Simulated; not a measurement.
Consider vertical spin-state energies of CuH₃O₂, SMILES [OH][Cu-][OH2+] (unnamed code's Python interface).

`cuh3o2.py`:
```python
"""Gap between spin states of CuH3O2 at one geometry."""

import dft as az

BASIS_SET = "def2-TZVP"
FUNCTIONAL = "cam_b3lyp"

geometry_ang = [
    ("O", [-1.7636, -0.6686, -0.3904]),
    ("Cu", [0.3066, -1.2613, 0.2402]),
    ("O", [1.2134, 0.2677, 0.5222]),
    ("H", [-1.5708, 0.2853, -0.7876]),
    ("H", [1.2236, 0.3154, -0.47]),
    ("H", [0.6329, 0.9975, 0.8394]),
]
cuh3o2 = az.Crystal.molecule()
for symbol, xyz in geometry_ang:
    cuh3o2 = cuh3o2.atom(symbol, xyz)

setup = cuh3o2.calculation()
setup = setup.basis(gaussian=BASIS_SET)
setup = setup.functional(FUNCTIONAL)
found = {}
for unpaired in [0, 2]:
    rep = setup.spin("collinear", total=unpaired).run(threads=1).report
    s = unpaired / 2
    found[unpaired] = rep["free_energy_ev"]
    print(f"2S+1 = {unpaired + 1}: E = {found[unpaired]:.5f} eV, <S^2> = {abs(rep['mean_field']['state']['spin_squared']):.3f} (pure state {s * (s + 1):.2f})")
lowest = min(found, key=found.get)
for unpaired, e in found.items():
    print(f"multiplicity {unpaired + 1}: {23.060548 * (e - found[lowest]):.1f} kcal/mol above the lowest")
```

Which spin state is lowest at this geometry, and how far above lie the others?

In order: multiplicity 1 (+0.00 eV) and multiplicity 3 (+1.94 eV), all at the one geometry.

The output:

`python cuh3o2.py` gives:
```text
2S+1 = 1: E = -48785.69035 eV, <S^2> = 0.000 (pure state 0.00)
2S+1 = 3: E = -48783.75066 eV, <S^2> = 2.015 (pure state 2.00)
multiplicity 1: 0.0 kcal/mol above the lowest
multiplicity 3: 44.7 kcal/mol above the lowest
```

Caveats:
- The settings weren't tested for convergence.
- The geometry is a force-field or estimated start, not a minimum of this method, and the basis set is short of its limit. All parts are taken at fixed geometry, without zero-point energy.
- The whole script took 34 s on 1 thread of Arm Neoverse V2 (shared host), peak memory 0.55 GiB.
